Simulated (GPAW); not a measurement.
The system is CsSi2.

```
Cs Si
1.0
     6.37157    0.00000    0.00000
    -3.18578    5.51794    0.00000
     0.00000    0.00000    4.47866
Cs Si
1 2
Direct
  0.00000 0.00000 0.00000
  0.66667 0.33333 0.25039
  0.66667 0.33333 0.74961
```

The cell was built by a generator and needn't be a form met in nature.

| Property | Result |
| --- | --- |
| Program | GPAW 26.7.0 |
| Task | relaxation of cell and atoms |
| Functional | RPBE |
| Potentials or basis | the program's PAW data sets (release 1.2.1) made for this functional |
| Cutoff | 600 eV |
| Basis | pw |
| k mesh | 5 × 5 × 6 |
| Occupations | fermi-dirac, width 0.05 eV |
| Spin | no spin polarisation |

At the start: pressure 0.0 GPa; volume 52.49 Å³/atom.

**Question.** How do energy, volume and symmetry change on relaxing?

**Answer.** Over 11 steps the energy falls by 14.3 meV/atom and the volume is 54.47 Å³/atom (+3.8 %); space group P-6m2 (No. 187, to 0.05 Å).

The path:
| step | energy change (eV) | largest force (eV/Å) | pressure (GPa) | volume (Å³) |
| --- | --- | --- | --- | --- |
| 1 | 0.0000 | 0.1470 | 0.02 | 157.46 |
| 2 | -0.0042 | 0.0734 | 0.01 | 157.47 |
| 3 | -0.0198 | 0.8326 | 0.43 | 157.59 |
| 4 | -0.0272 | 0.3083 | 0.12 | 157.71 |
| 5 | -0.0329 | 0.2221 | 0.17 | 157.90 |
| 6 | -0.0390 | 0.1094 | 0.39 | 158.68 |
| 7 | -0.0395 | 0.0296 | 0.28 | 158.73 |
| 8 | -0.0399 | 0.0153 | 0.24 | 159.08 |
| 9 | -0.0419 | 0.0285 | 0.02 | 161.84 |
| 10 | -0.0427 | 0.0206 | -0.02 | 163.03 |
| 11 | -0.0430 | 0.0044 | -0.01 | 163.41 |

Final structure:
```
CELL_PARAMETERS angstrom
6.54991 0.00000 0.00000
-3.27495 5.67239 0.00000
0.00000 0.00000 4.39833
ATOMIC_POSITIONS crystal
Cs 0.00000 0.00000 0.00000
Si 0.66667 0.33333 0.25003
Si 0.66667 0.33333 0.74997
```

Caveat: the real-space grid changes only in steps as the cell moves.

The RPBE cell relaxation behind this (3 atoms in its input) took 5.9 min on one thread of Arm Neoverse V1. The host was shared with other jobs.
